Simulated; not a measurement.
# C4HF7O2: geometry at several levels, part 2 of 3

Wanted for C4HF7O2: geometry at several levels.

Gaussian bases. Earlier steps stand in the parts before.

## Step 4: Relaxation, HF/6-31G*

input.yaml reads:

```yaml
crystal:
  periodic: [false, false, false]
  atoms:
    - { symbol: O, position_ang: [2.7251059, 0.12891439, -1.39435963] }
    - { symbol: C, position_ang: [2.20507721, -0.16198139, -0.34426022] }
    - { symbol: O, position_ang: [2.78027359, -0.11640898, 0.86787681] }
    - { symbol: C, position_ang: [0.7289219, -0.64226191, -0.23659093] }
    - { symbol: F, position_ang: [0.61012146, -1.59981489, 0.71962694] }
    - { symbol: F, position_ang: [0.36387568, -1.15953958, -1.43025257] }
    - { symbol: C, position_ang: [-0.2216198, 0.54293724, 0.11288066] }
    - { symbol: F, position_ang: [0.18311584, 1.08743318, 1.28802295] }
    - { symbol: F, position_ang: [-0.1065664, 1.47381436, -0.86612982] }
    - { symbol: C, position_ang: [-1.7295568, 0.17227923, 0.2558269] }
    - { symbol: F, position_ang: [-2.18875447, -0.38808932, -0.87279694] }
    - { symbol: F, position_ang: [-1.90848228, -0.68055408, 1.27527723] }
    - { symbol: F, position_ang: [-2.42981208, 1.29220556, 0.50009696] }
    - { symbol: H, position_ang: [3.69810026, 0.20724619, 0.72626165] }
basis:
  gaussian: { orbitals: "6-31G*" }
hamiltonian:
  xc: hf
relax:
  f_tol: 0.004
  max_steps: 150
```

Command:

```bash
$ dft run input.yaml --threads 4 --pin off --max-ram 10240MiB --backend cpu --events-out ev --progress --plain --runs-dir out
```

The program printed:

```text
Warning: RAYON_NUM_THREADS=4 ignored (pool sized by the plan → 4); use --threads N
The last accepted step is kept in <dir> (removed where the run ends without a failure and the disk answers)
Engine: dft, x86_64-unknown-linux-gnu
Functional definition: HF
  exchange = exact_x
  correlation = 0
1919 factors; integrals over basis functions are off by at most 3.3e-4 eV
mean field evaluation 1: about -27141.1871 eV, gradient 7.7e1 eV
mean field evaluation 2: about -27141.3688 eV, gradient 7.8e1 eV
mean field evaluation 4: about -27152.6337 eV, gradient 6.6e0 eV
mean field evaluation 8: about -27152.7843 eV, gradient 8.2e-1 eV
mean field -27152.78788329 eV, -997.8465498903 hartree, gradient 2.9e-5 eV, S^2 0.000000; 0 other end points of the search recorded, 0 dependent functions left out
the calculation of the forces begins
reference -27152.78788329 eV, -997.8465498903 hartree; 52, 52 occupied and 145, 145 virtual orbitals, 1919 factors
relax step   1: F+E_penalty+E_count = -27152.78788329 eV  Δ(F+E_penalty+E_count) = +0.000e0 eV  max|allowed force component| = 2.882e0 eV/Å  Δτ_max = 0.0000 Å  (40 SCF iters, accepted)
these checks for a lower state are left out or cut short: starts, cluster_reference, orbital_swaps, neighbouring_geometries, increment
1919 factors; integrals over basis functions are off by at most 3.1e-4 eV
mean field evaluation 16: about -27152.7968 eV, gradient 5.0e-2 eV
mean field -27153.07688318 eV, -997.8571704404 hartree, gradient 2.3e-5 eV, S^2 0.000000; 0 other end points of the search recorded, 0 dependent functions left out
the calculation of the forces begins
reference -27153.07688318 eV, -997.8571704404 hartree; 52, 52 occupied and 145, 145 virtual orbitals, 1919 factors
relax step   2: F+E_penalty+E_count = -27153.07688318 eV  Δ(F+E_penalty+E_count) = -2.890e-1 eV  max|allowed force component| = 5.808e-1 eV/Å  Δτ_max = 0.0377 Å  (36 SCF iters, accepted)
these checks for a lower state are left out or cut short: starts, cluster_reference, orbital_swaps, neighbouring_geometries, increment
1919 factors; integrals over basis functions are off by at most 3.0e-4 eV
mean field -27153.09769637 eV, -997.8579353108 hartree, gradient 1.9e-5 eV, S^2 0.000000; 0 other end points of the search recorded, 0 dependent functions left out
the calculation of the forces begins
reference -27153.09769637 eV, -997.8579353108 hartree; 52, 52 occupied and 145, 145 virtual orbitals, 1919 factors
relax step   3: F+E_penalty+E_count = -27153.09769637 eV  Δ(F+E_penalty+E_count) = -2.081e-2 eV  max|allowed force component| = 3.789e-1 eV/Å  Δτ_max = 0.0292 Å  (37 SCF iters, accepted)
[... from here on, the SCF cycles and remarks between the steps are left out ...]
relax step   4: F+E_penalty+E_count = -27153.10073296 eV  Δ(F+E_penalty+E_count) = -3.037e-3 eV  max|allowed force component| = 1.305e-1 eV/Å  Δτ_max = 0.0192 Å  (36 SCF iters, accepted)
relax step   5: F+E_penalty+E_count = -27153.10135320 eV  Δ(F+E_penalty+E_count) = -6.202e-4 eV  max|allowed force component| = 6.590e-2 eV/Å  Δτ_max = 0.0044 Å  (37 SCF iters, accepted)
relax step   6: F+E_penalty+E_count = -27153.10146832 eV  Δ(F+E_penalty+E_count) = -1.151e-4 eV  max|allowed force component| = 1.018e-1 eV/Å  Δτ_max = 0.0055 Å  (39 SCF iters, accepted)
relax step   7: F+E_penalty+E_count = -27153.10169561 eV  Δ(F+E_penalty+E_count) = -2.273e-4 eV  max|allowed force component| = 6.609e-2 eV/Å  Δτ_max = 0.0068 Å  (38 SCF iters, accepted)
relax step   8: F+E_penalty+E_count = -27153.10190857 eV  Δ(F+E_penalty+E_count) = -2.130e-4 eV  max|allowed force component| = 2.273e-2 eV/Å  Δτ_max = 0.0134 Å  (38 SCF iters, accepted)
relax step   9: F+E_penalty+E_count = -27153.10219973 eV  Δ(F+E_penalty+E_count) = -2.912e-4 eV  max|allowed force component| = 5.634e-2 eV/Å  Δτ_max = 0.0179 Å  (37 SCF iters, accepted)
relax step  10: F+E_penalty+E_count = -27153.10224652 eV  Δ(F+E_penalty+E_count) = -4.679e-5 eV  max|allowed force component| = 5.145e-2 eV/Å  Δτ_max = 0.0016 Å  (27 SCF iters, accepted)
relax step  11: F+E_penalty+E_count = -27153.10041461 eV  Δ(F+E_penalty+E_count) = +1.832e-3 eV  max|allowed force component| = 5.699e-1 eV/Å  Δτ_max = 0.1917 Å  (35 SCF iters, rejected (line search))
relax step  12: F+E_penalty+E_count = -27153.10262771 eV  Δ(F+E_penalty+E_count) = -3.812e-4 eV  max|allowed force component| = 4.708e-2 eV/Å  Δτ_max = 0.0254 Å  (36 SCF iters, accepted)
relax step  13: F+E_penalty+E_count = -27153.10433597 eV  Δ(F+E_penalty+E_count) = -1.708e-3 eV  max|allowed force component| = 2.221e-1 eV/Å  Δτ_max = 0.0979 Å  (35 SCF iters, accepted)
relax step  14: F+E_penalty+E_count = -27153.10153739 eV  Δ(F+E_penalty+E_count) = +2.799e-3 eV  max|allowed force component| = 5.535e-1 eV/Å  Δτ_max = 0.1470 Å  (37 SCF iters, rejected (line search))
relax step  15: F+E_penalty+E_count = -27153.09734570 eV  Δ(F+E_penalty+E_count) = +6.990e-3 eV  max|allowed force component| = 6.895e-1 eV/Å  Δτ_max = 0.0735 Å  (37 SCF iters, rejected (line search))
relax step  16: F+E_penalty+E_count = -27153.10649735 eV  Δ(F+E_penalty+E_count) = -2.161e-3 eV  max|allowed force component| = 7.033e-2 eV/Å  Δτ_max = 0.0356 Å  (37 SCF iters, accepted)
relax step  17: F+E_penalty+E_count = -27153.10826674 eV  Δ(F+E_penalty+E_count) = -1.769e-3 eV  max|allowed force component| = 2.244e-1 eV/Å  Δτ_max = 0.0725 Å  (37 SCF iters, accepted)
relax step  18: F+E_penalty+E_count = -27153.10779459 eV  Δ(F+E_penalty+E_count) = +4.721e-4 eV  max|allowed force component| = 5.113e-1 eV/Å  Δτ_max = 0.1066 Å  (35 SCF iters, rejected (line search))
relax step  19: F+E_penalty+E_count = -27153.10300745 eV  Δ(F+E_penalty+E_count) = +5.259e-3 eV  max|allowed force component| = 5.998e-1 eV/Å  Δτ_max = 0.0533 Å  (36 SCF iters, rejected (line search))
relax step  20: F+E_penalty+E_count = -27153.11052538 eV  Δ(F+E_penalty+E_count) = -2.259e-3 eV  max|allowed force component| = 4.699e-2 eV/Å  Δτ_max = 0.0258 Å  (37 SCF iters, accepted)
relax step  21: F+E_penalty+E_count = -27153.11244788 eV  Δ(F+E_penalty+E_count) = -1.923e-3 eV  max|allowed force component| = 1.219e-1 eV/Å  Δτ_max = 0.0548 Å  (37 SCF iters, accepted)
relax step  22: F+E_penalty+E_count = -27153.11210426 eV  Δ(F+E_penalty+E_count) = +3.436e-4 eV  max|allowed force component| = 4.335e-1 eV/Å  Δτ_max = 0.0823 Å  (36 SCF iters, rejected (line search))
relax step  23: F+E_penalty+E_count = -27153.11367979 eV  Δ(F+E_penalty+E_count) = -1.232e-3 eV  max|allowed force component| = 1.204e-1 eV/Å  Δτ_max = 0.0411 Å  (37 SCF iters, accepted)
relax step  24: F+E_penalty+E_count = -27153.11485948 eV  Δ(F+E_penalty+E_count) = -1.180e-3 eV  max|allowed force component| = 1.254e-1 eV/Å  Δτ_max = 0.0412 Å  (36 SCF iters, accepted)
relax step  25: F+E_penalty+E_count = -27153.11548214 eV  Δ(F+E_penalty+E_count) = -6.227e-4 eV  max|allowed force component| = 1.458e-1 eV/Å  Δτ_max = 0.0453 Å  (36 SCF iters, accepted)
relax step  26: F+E_penalty+E_count = -27153.11556127 eV  Δ(F+E_penalty+E_count) = -7.914e-5 eV  max|allowed force component| = 1.392e-1 eV/Å  Δτ_max = 0.0220 Å  (37 SCF iters, accepted)
relax step  27: F+E_penalty+E_count = -27153.11611894 eV  Δ(F+E_penalty+E_count) = -5.577e-4 eV  max|allowed force component| = 6.738e-2 eV/Å  Δτ_max = 0.0062 Å  (37 SCF iters, accepted)
relax step  28: F+E_penalty+E_count = -27153.11629849 eV  Δ(F+E_penalty+E_count) = -1.796e-4 eV  max|allowed force component| = 2.265e-2 eV/Å  Δτ_max = 0.0199 Å  (37 SCF iters, accepted)
relax step  29: F+E_penalty+E_count = -27153.11634079 eV  Δ(F+E_penalty+E_count) = -4.230e-5 eV  max|allowed force component| = 1.572e-2 eV/Å  Δτ_max = 0.0086 Å  (38 SCF iters, accepted)
relax step  30: F+E_penalty+E_count = -27153.11635145 eV  Δ(F+E_penalty+E_count) = -1.066e-5 eV  max|allowed force component| = 5.094e-3 eV/Å  Δτ_max = 0.0058 Å  (37 SCF iters, accepted)
these checks for a lower state are left out or cut short: starts, cluster_reference, orbital_swaps, neighbouring_geometries, increment
1919 factors; integrals over basis functions are off by at most 2.8e-4 eV
mean field -27153.11635296 eV, -997.8586209281 hartree, gradient 9.0e-5 eV, S^2 0.000000; 0 other end points of the search recorded, 0 dependent functions left out
the calculation of the forces begins
reference -27153.11635296 eV, -997.8586209281 hartree; 52, 52 occupied and 145, 145 virtual orbitals, 1919 factors
relax step  31: F+E_penalty+E_count = -27153.11635296 eV  Δ(F+E_penalty+E_count) = -1.511e-6 eV  max|allowed force component| = 1.678e-3 eV/Å  Δτ_max = 0.0010 Å  (25 SCF iters, accepted)
1919 factors; integrals over basis functions are off by at most 2.8e-4 eV
mean field evaluation 224: about -27142.7020 eV, gradient 7.5e1 eV
mean field -27153.11635296 eV, -997.8586209281 hartree, gradient 9.0e-5 eV, S^2 0.000000; 1 other end points of the search recorded, 0 dependent functions left out
the calculation of the forces begins
reference -27153.11635296 eV, -997.8586209281 hartree; 52, 52 occupied and 145, 145 virtual orbitals, 1919 factors
Total energy: -27153.11635296 eV, -997.8586209281 hartree
Atom 0 at     2.679437    -0.341297    -1.449189 Å, force    -0.000705     0.000091    -0.000042 eV/Å
Atom 1 at     2.171332    -0.238191    -0.392734 Å, force     0.001388     0.001377     0.001563 eV/Å
Atom 2 at     2.734726     0.241926     0.694797 Å, force    -0.001678    -0.000639    -0.001462 eV/Å
Atom 3 at     0.725213    -0.677645    -0.113975 Å, force    -0.000651    -0.000915     0.000282 eV/Å
Atom 4 at     0.719281    -1.539485     0.898937 Å, force     0.000298    -0.000016     0.000055 eV/Å
Atom 5 at     0.254591    -1.284715    -1.192118 Å, force     0.000021    -0.000777    -0.000357 eV/Å
Atom 6 at    -0.198733     0.500998     0.235040 Å, force     0.000558     0.001299     0.000104 eV/Å
Atom 7 at     0.066126     0.903347     1.469106 Å, force     0.000017    -0.000008     0.000285 eV/Å
Atom 8 at     0.064888     1.497721    -0.608671 Å, force     0.000071     0.000342    -0.000190 eV/Å
Atom 9 at    -1.702566     0.205234     0.153431 Å, force    -0.000608    -0.000590    -0.000223 eV/Å
Atom 10 at    -2.078881     0.033022    -1.089010 Å, force     0.000248     0.000316     0.000758 eV/Å
Atom 11 at    -1.992736    -0.872182     0.844863 Å, force     0.000058     0.000473    -0.000400 eV/Å
Atom 12 at    -2.362385     1.222199     0.655023 Å, force     0.000579    -0.000715    -0.000388 eV/Å
Atom 13 at     3.629506     0.505249     0.495979 Å, force     0.000403    -0.000237     0.000014 eV/Å
Dipole moment:     0.341858     0.163837     0.252036 e Å
```

It took 99 s on 4 threads of Intel Xeon 6975P-C (Granite Rapids), shared host; peak memory 0.78 GiB.

Relaxation path:

| step | E - E(step 1) (eV) | largest force component (eV/Å) |
| --- | --- | --- |
| 1 | 0.0000 | 2.8822 |
| 2 | -0.2890 | 0.5808 |
| 3 | -0.3098 | 0.3789 |
| 4 | -0.3128 | 0.1305 |
| 5 | -0.3135 | 0.0659 |
| 6 | -0.3136 | 0.1018 |
| 7 | -0.3138 | 0.0661 |
| 8 | -0.3140 | 0.0227 |
| 9 | -0.3143 | 0.0563 |
| 10 | -0.3144 | 0.0514 |
| 11 | -0.3125 | 0.5699 |
| 12 | -0.3147 | 0.0471 |
| 13 | -0.3165 | 0.2221 |
| 14 | -0.3137 | 0.5535 |
| 15 | -0.3095 | 0.6895 |
| 16 | -0.3186 | 0.0703 |
| 17 | -0.3204 | 0.2244 |
| 18 | -0.3199 | 0.5113 |
| 19 | -0.3151 | 0.5998 |
| 20 | -0.3226 | 0.0470 |
| 21 | -0.3246 | 0.1219 |
| 22 | -0.3242 | 0.4335 |
| 23 | -0.3258 | 0.1204 |
| 24 | -0.3270 | 0.1254 |
| 25 | -0.3276 | 0.1458 |
| 26 | -0.3277 | 0.1392 |
| 27 | -0.3282 | 0.0674 |
| 28 | -0.3284 | 0.0227 |
| 29 | -0.3285 | 0.0157 |
| 30 | -0.3285 | 0.0051 |
| 31 | -0.3285 | 0.0017 |

Step 1 is the start. Steps 11, 14, 15, 18, 19, 22 were tried and not accepted.

Before: Bond lengths: O1–C2 1.207 Å, C2–O3 1.342 Å, C2–C4 1.556 Å, C4–F5 1.358 Å, C4–F6 1.351 Å, C4–C7 1.559 Å, C7–F8 1.357 Å, C7–F9 1.356 Å, C7–C10 1.559 Å, C10–F11 1.341 Å, C10–F12 1.341 Å, C10–F13 1.343 Å, O3–H14 0.983 Å. Angles (14 of 22 angles, heavy atoms first): O1–C2–O3 126.3°, O1–C2–C4 122.9°, O3–C2–C4 110.8°, C2–C4–F5 110.4°, C2–C4–F6 108.3°, C2–C4–C7 111.1°, F5–C4–F6 109.2°, F5–C4–C7 109.0°, F6–C4–C7 108.9°, C4–C7–F8 108.5°, C4–C7–F9 108.0°, C4–C7–C10 115.4°, F8–C7–F9 108.9°, F8–C7–C10 107.7°.

After: Bond lengths: O1–C2 1.177 Å, C2–O3 1.316 Å, C2–C4 1.537 Å, C4–F5 1.330 Å, C4–F6 1.324 Å, C4–C7 1.538 Å, C7–F8 1.325 Å, C7–F9 1.332 Å, C7–C10 1.535 Å, C10–F11 1.310 Å, C10–F12 1.313 Å, C10–F13 1.312 Å, O3–H14 0.954 Å. Angles (14 of 22 angles, heavy atoms first): O1–C2–O3 126.1°, O1–C2–C4 123.0°, O3–C2–C4 110.9°, C2–C4–F5 109.1°, C2–C4–F6 108.5°, C2–C4–C7 112.8°, F5–C4–F6 108.8°, F5–C4–C7 108.7°, F6–C4–C7 108.8°, C4–C7–F8 108.9°, C4–C7–F9 108.1°, C4–C7–C10 115.4°, F8–C7–F9 108.9°, F8–C7–C10 107.7°.

## Step 5: Relaxation, LDA/def2-SVP

Edit input.yaml of step 4 so:

```diff
@@ -18,5 +18,5 @@
 basis:
-  gaussian: { orbitals: "6-31G*" }
+  gaussian: { orbitals: def2-SVP }
 hamiltonian:
-  xc: hf
+  xc: lda
 relax:
```

Command:

```bash
$ dft run input.yaml --threads 4 --pin off --max-ram 10240MiB --backend cpu --events-out ev --progress --plain --runs-dir out
```

The program printed (excerpt; [...] marks lines left out):

```text
Warning: RAYON_NUM_THREADS=4 ignored (pool sized by the plan → 4); use --threads N
[...]
Functional definition: SPW92
[...]
2012 factors; their error is unknown
[...]
mean field -27070.12911029 eV, -994.8088960106 hartree, gradient 1.6e-5 eV, S^2 0.000000; 0 other end points of the search recorded, 0 dependent functions left out
[...]
reference -27070.12912991 eV, -994.8088967315 hartree; 52, 52 occupied and 135, 135 virtual orbitals, 2012 factors
[...]
Atom 9 at    -1.679897     0.210275     0.130430 Å, force    -0.000270    -0.000815     0.000588 eV/Å
Atom 10 at    -2.026856     0.141022    -1.142636 Å, force     0.000254    -0.000250     0.000407 eV/Å
Atom 11 at    -1.961825    -0.939816     0.728453 Å, force     0.000867     0.001673    -0.000454 eV/Å
Atom 12 at    -2.367269     1.179572     0.715090 Å, force    -0.000311     0.000613    -0.000146 eV/Å
Atom 13 at     3.599308     0.582289     0.421981 Å, force    -0.000758    -0.000029     0.000076 eV/Å
Dipole moment:     0.341428     0.193991     0.235028 e Å
```

It took 29 s on 4 threads of Intel Xeon 6975P-C (Granite Rapids), shared host; peak memory 0.32 GiB.

Step by step:

```csv
step,energy from step 1 (eV),largest force component (eV/Å)
1,0.0000,0.8108
2,-0.0960,0.3257
3,-0.1096,0.0891
4,-0.1100,0.0591
5,-0.1102,0.0320
6,-0.1104,0.0478
7,-0.1108,0.0869
8,-0.1106,0.3111
9,-0.1121,0.0435
10,-0.1143,0.3424
11,-0.1162,0.2851
12,-0.1213,0.4370
13,-0.1256,0.3448
14,-0.1356,0.0499
15,-0.1364,0.1049
16,-0.1369,0.2948
17,-0.1395,0.0421
18,-0.1399,0.0126
19,-0.1400,0.0150
20,-0.1399,0.0364
21,-0.1400,0.0030
```

Step 1 is the start. Steps 8, 20 were tried and not accepted.

Before: Bond lengths: O1–C2 1.207 Å, C2–O3 1.342 Å, C2–C4 1.556 Å, C4–F5 1.358 Å, C4–F6 1.351 Å, C4–C7 1.559 Å, C7–F8 1.357 Å, C7–F9 1.356 Å, C7–C10 1.559 Å, C10–F11 1.341 Å, C10–F12 1.341 Å, C10–F13 1.343 Å, O3–H14 0.983 Å. Angles (14 of 22 angles, heavy atoms first): O1–C2–O3 126.3°, O1–C2–C4 122.9°, O3–C2–C4 110.8°, C2–C4–F5 110.4°, C2–C4–F6 108.3°, C2–C4–C7 111.1°, F5–C4–F6 109.2°, F5–C4–C7 109.0°, F6–C4–C7 108.9°, C4–C7–F8 108.5°, C4–C7–F9 108.0°, C4–C7–C10 115.4°, F8–C7–F9 108.9°, F8–C7–C10 107.7°.

After: Bond lengths: O1–C2 1.199 Å, C2–O3 1.325 Å, C2–C4 1.533 Å, C4–F5 1.339 Å, C4–F6 1.333 Å, C4–C7 1.536 Å, C7–F8 1.332 Å, C7–F9 1.342 Å, C7–C10 1.537 Å, C10–F11 1.321 Å, C10–F12 1.327 Å, C10–F13 1.324 Å, O3–H14 0.986 Å. Angles (14 of 22 angles, heavy atoms first): O1–C2–O3 126.5°, O1–C2–C4 123.5°, O3–C2–C4 110.0°, C2–C4–F5 110.0°, C2–C4–F6 108.6°, C2–C4–C7 110.8°, F5–C4–F6 109.7°, F5–C4–C7 108.8°, F6–C4–C7 109.0°, C4–C7–F8 109.2°, C4–C7–F9 108.2°, C4–C7–C10 113.2°, F8–C7–F9 109.5°, F8–C7–C10 108.4°.

(Continued in part 3 of 3.)
